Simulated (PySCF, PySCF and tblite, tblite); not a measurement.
# trans-1,4-dimethylcyclohexane (C8H16): conformers and averaged spectra, part 2 of 2

PySCF and tblite. Atoms count from 0. The steps go on from the part before.

## Step 8: Shieldings, conformer 1: WP04/pcSseg-1

What the job is given:

```
{"job": {"xc": "WP04", "basis": "pcSseg-1", "kind": "nmr", "pop": false}, "charge": 0, "multiplicity": 1}
C      2.928889     0.071873     0.108047
C      1.436220     0.093752     0.400197
C      0.726956     1.225903    -0.342236
C     -0.772193     1.244551    -0.071956
C     -1.437183    -0.092112    -0.399543
C     -2.929872    -0.070233    -0.107518
C     -0.727945    -1.224238     0.342940
C      0.771201    -1.242910     0.072646
H      3.405879     1.027955     0.375538
H      3.115635    -0.104253    -0.964671
H      3.437900    -0.727550     0.669278
H      1.299232     0.273552     1.484518
H      0.902237     1.100264    -1.427319
H      1.177403     2.194886    -0.068341
H     -1.254451     2.054590    -0.644764
H     -0.949411     1.474431     0.995547
H     -1.300111    -0.271925    -1.483848
H     -3.438906     0.728832    -0.669216
H     -3.116737     0.106449     0.965085
H     -3.406743    -1.026501    -0.374549
H     -0.903215    -1.098552     1.428013
H     -1.178393    -2.193230     0.069090
H      1.253451    -2.052946     0.645472
H      0.948420    -1.472821    -0.994856
```

Log:

```text
coarse grid: 18608 points
cycle   1  E = -322.6052203101  dE =  4.679e-01  |g| = 7.897e-01  |ddm| = 4.294e+00
cycle   2  E = -322.4798021711  dE =  1.254e-01  |g| = 1.043e+00  |ddm| = 1.658e+00
cycle   3  E = -322.7748973300  dE = -2.951e-01  |g| = 9.350e-02  |ddm| = 1.071e+00
cycle   4  E = -322.7765839515  dE = -1.687e-03  |g| = 3.822e-02  |ddm| = 1.267e-01
cycle   5  E = -322.7769147221  dE = -3.308e-04  |g| = 7.461e-03  |ddm| = 3.053e-02
cycle   6  E = -322.7769276394  dE = -1.292e-05  |g| = 1.299e-03  |ddm| = 7.203e-03
cycle   7  E = -322.7769279869  dE = -3.475e-07  |g| = 5.488e-04  |ddm| = 1.430e-03
final grid: 175616 points
cycle   8  E = -322.8568448200  dE = -1.167e-04  |g| = 1.067e-02  |ddm| = 5.382e-02
cycle   9  E = -322.8568236025  dE =  2.122e-05  |g| = 1.393e-02  |ddm| = 2.121e-02
cycle  10  E = -322.8568747874  dE = -5.118e-05  |g| = 1.040e-03  |ddm| = 1.275e-02
cycle  11  E = -322.8568750122  dE = -2.247e-07  |g| = 3.657e-04  |ddm| = 1.422e-03
cycle  12  E = -322.8568750421  dE = -2.994e-08  |g| = 7.785e-05  |ddm| = 2.805e-04
cycle  13  E = -322.8568750435  dE = -1.430e-09  |g| = 1.189e-05  |ddm| = 7.940e-05
cycle  14  E = -322.8568750436  dE = -3.251e-11  |g| = 4.596e-06  |ddm| = 1.333e-05
converged SCF energy = -322.8568750436

GIAO shielding tensors (ppm)
atom      isotropic    diamagn.    paramagn.     s11        s22        s33       span
  0 C      147.595     245.390     -97.795    132.226    137.677    172.883     40.658
  1 C      136.223     249.588    -113.366    132.392    133.654    142.623     10.231
  2 C      135.159     250.882    -115.723    126.798    129.662    149.016     22.218
  3 C      135.175     250.878    -115.704    126.831    129.667    149.026     22.195
  4 C      136.223     249.587    -113.364    132.391    133.653    142.625     10.234
  5 C      147.597     245.387     -97.790    132.226    137.680    172.885     40.658
  6 C      135.160     250.884    -115.724    126.807    129.656    149.017     22.210
  7 C      135.173     250.880    -115.707    126.834    129.660    149.025     22.190
  8 H       30.567      28.178       2.389     26.486     28.291     36.925     10.438
  9 H       30.912      29.765       1.147     27.485     29.123     36.128      8.643
 10 H       30.568      28.179       2.388     26.487     28.291     36.926     10.439
 11 H       30.585      34.463      -3.878     26.989     30.117     34.650      7.660
 12 H       30.755      34.072      -3.316     27.078     30.200     34.988      7.910
 13 H       30.179      31.975      -1.796     25.345     29.518     35.674     10.329
 14 H       30.179      31.972      -1.793     25.345     29.516     35.677     10.331
 15 H       30.756      34.068      -3.312     27.079     30.199     34.990      7.910
 16 H       30.585      34.465      -3.879     26.989     30.117     34.650      7.660
 17 H       30.568      28.176       2.392     26.487     28.290     36.926     10.440
 18 H       30.912      29.762       1.151     27.485     29.123     36.129      8.643
 19 H       30.568      28.178       2.389     26.486     28.292     36.925     10.438
 20 H       30.755      34.072      -3.317     27.078     30.200     34.988      7.909
 21 H       30.179      31.979      -1.800     25.345     29.519     35.674     10.329
 22 H       30.179      31.977      -1.797     25.345     29.516     35.677     10.331
 23 H       30.756      34.072      -3.317     27.079     30.199     34.989      7.910
```

It took 35 s on 1 thread of Arm Neoverse V2, shared host; peak memory 1.1 GiB.

In short: HOMO -9.41 eV, LUMO 0.07 eV; dipole 0.00 D.

## Step 9: Single-point energy, conformer 1: TPSS/def2-SVP

The job, as its differences from that of step 8:

```diff
@@ -1,2 +1,2 @@
-{"job": {"xc": "WP04", "basis": "pcSseg-1", "kind": "nmr", "pop": false}, "charge": 0, "multiplicity": 1}
+{"job": {"xc": "TPSS", "basis": "def2-SVP", "kind": "sp"}, "charge": 0, "multiplicity": 1}
 C      2.928889     0.071873     0.108047
```

Log:

```text
coarse grid: 80992 points
cycle   1  E = -314.2368323384  dE =  2.824e-01  |g| = 5.835e-01  |ddm| = 4.843e+00
cycle   2  E = -314.1262310838  dE =  1.106e-01  |g| = 8.665e-01  |ddm| = 1.945e+00
cycle   3  E = -314.3398116802  dE = -2.136e-01  |g| = 8.083e-02  |ddm| = 1.245e+00
cycle   4  E = -314.3410763408  dE = -1.265e-03  |g| = 3.656e-02  |ddm| = 1.606e-01
cycle   5  E = -314.3413937801  dE = -3.174e-04  |g| = 7.837e-03  |ddm| = 4.226e-02
cycle   6  E = -314.3414091769  dE = -1.540e-05  |g| = 1.542e-03  |ddm| = 1.171e-02
cycle   7  E = -314.3414097094  dE = -5.326e-07  |g| = 5.782e-04  |ddm| = 2.206e-03
final grid: 175616 points
cycle   8  E = -314.3415058103  dE = -2.746e-08  |g| = 8.566e-04  |ddm| = 4.958e-03
cycle   9  E = -314.3415055564  dE =  2.539e-07  |g| = 1.323e-03  |ddm| = 2.141e-03
cycle  10  E = -314.3415059911  dE = -4.347e-07  |g| = 4.639e-05  |ddm| = 1.310e-03
cycle  11  E = -314.3415059917  dE = -5.348e-10  |g| = 1.008e-05  |ddm| = 6.078e-05
converged SCF energy = -314.3415059917
```

Wall time 32 s (1 thread of Arm Neoverse V2, shared host); peak memory 0.76 GiB.

In short: HOMO -6.92 eV, LUMO 1.26 eV; dipole 0.00 D.

## Step 10: Boltzmann average: properties at WP04/pcSseg-1

What the job is given:

```
{"job": {"study": "conf", "smiles": "C[C@H]1CC[C@H](C)CC1", "search": {"seed": 4901, "n_embed": 90, "ff_keep": 14, "window": 3.0, "nmax": 6, "temps": [180, 230, 298.15, 330, 400], "t_ref": 298.15, "order": 0.002, "geom": true}, "level": {"nmr": {"xc": "WP04", "basis": "pcSseg-1"}, "sp": {"xc": "TPSS", "basis": "def2-SVP"}, "change": "WP04/pcSseg-1; energies TPSS/def2-SVP", "top": 4}, "kind": "conf"}, "charge": 0, "multiplicity": 1}
C      2.928889     0.071873     0.108047
C      1.436220     0.093752     0.400197
C      0.726956     1.225903    -0.342236
C     -0.772193     1.244551    -0.071956
C     -1.437183    -0.092112    -0.399543
C     -2.929872    -0.070233    -0.107518
C     -0.727945    -1.224238     0.342940
C      0.771201    -1.242910     0.072646
H      3.405879     1.027955     0.375538
H      3.115635    -0.104253    -0.964671
H      3.437900    -0.727550     0.669278
H      1.299232     0.273552     1.484518
H      0.902237     1.100264    -1.427319
H      1.177403     2.194886    -0.068341
H     -1.254451     2.054590    -0.644764
H     -0.949411     1.474431     0.995547
H     -1.300111    -0.271925    -1.483848
H     -3.438906     0.728832    -0.669216
H     -3.116737     0.106449     0.965085
H     -3.406743    -1.026501    -0.374549
H     -0.903215    -1.098552     1.428013
H     -1.178393    -2.193230     0.069090
H      1.253451    -2.052946     0.645472
H      0.948420    -1.472821    -0.994856
```

Log:

```text
conformer  sym    E(xTB)   E(DFT)   G(298.15 K)  weight  dipole/D
    1     C2h     0.000    0.000    0.000   1.0000    0.000

mean shielding (ppm) by class
class atoms           180 K      230 K   298.15 K      330 K      400 K
  0 C  0,5          147.596    147.596    147.596    147.596    147.596
  1 C  1,4          136.223    136.223    136.223    136.223    136.223
  2 C  2,3,6        135.167    135.167    135.167    135.167    135.167
  3 H  8,9,10        30.683     30.683     30.683     30.683     30.683
  4 H  11,16         30.585     30.585     30.585     30.585     30.585
  5 H  12,15,20      30.756     30.756     30.756     30.756     30.756
  6 H  13,14,21      30.179     30.179     30.179     30.179     30.179
```

It took 67 s on 1 thread of Arm Neoverse V2, shared host. This counts the runs that the step sums up.

Against the first level, at 298 K (shifts, ppm; largest changes first):

| atoms | wB97X-D/pcSseg-1 in chloroform | WP04/pcSseg-1 | change |
| --- | --- | --- | --- |
| C1, C4 | 33.8 | 36.2 | +2.4 |
| C2, C3, C6, C7 | 36.9 | 37.3 | +0.4 |
| C0, C5 | 24.6 | 24.8 | +0.2 |
| H13, H14, H21, H22 | 1.46 | 1.39 | -0.08 |
| H11, H16 | 0.92 | 0.98 | +0.06 |
| H12, H15, H20, H23 | 0.76 | 0.81 | +0.05 |
| H8, H9, H10 and 3 more | 0.91 | 0.88 | -0.03 |

Weights: from CAM-B3LYP/def2-SVPD in chloroform energies 1: 100 %; from TPSS/def2-SVP energies 1: 100 % (with a dispersion term where the level has one and the same thermal terms, so they don't follow from the SCF energies alone). Times: 3 min and 67 s.

## Step 11: Outcome

The summary covers parts 1 to 2.

```
                                                 quantity                                                  value
                                               conformers  1; the first in weight is no. 1 (C2h), 100 % at 298 K
                                  root-mean-square dipole                                                 0.00 D
averaged $^{13}$C shifts (wB97X-D/pcSseg-1 in chloroform)                                   36.9, 33.8, 24.6 ppm
 averaged $^{1}$H shifts (wB97X-D/pcSseg-1 in chloroform)                             1.46, 0.92, 0.91, 0.76 ppm
```

In words: The search found one conformer in the window, so the averages are its own values. Against 2 measured $^{1}$H shifts the average misses by 0.19 ppm. Vibration is missing from the shifts, so part of that gap is not the functional's. Between wB97X-D/pcSseg-1 in chloroform and WP04/pcSseg-1, C1 changes most, by 2.4 ppm.
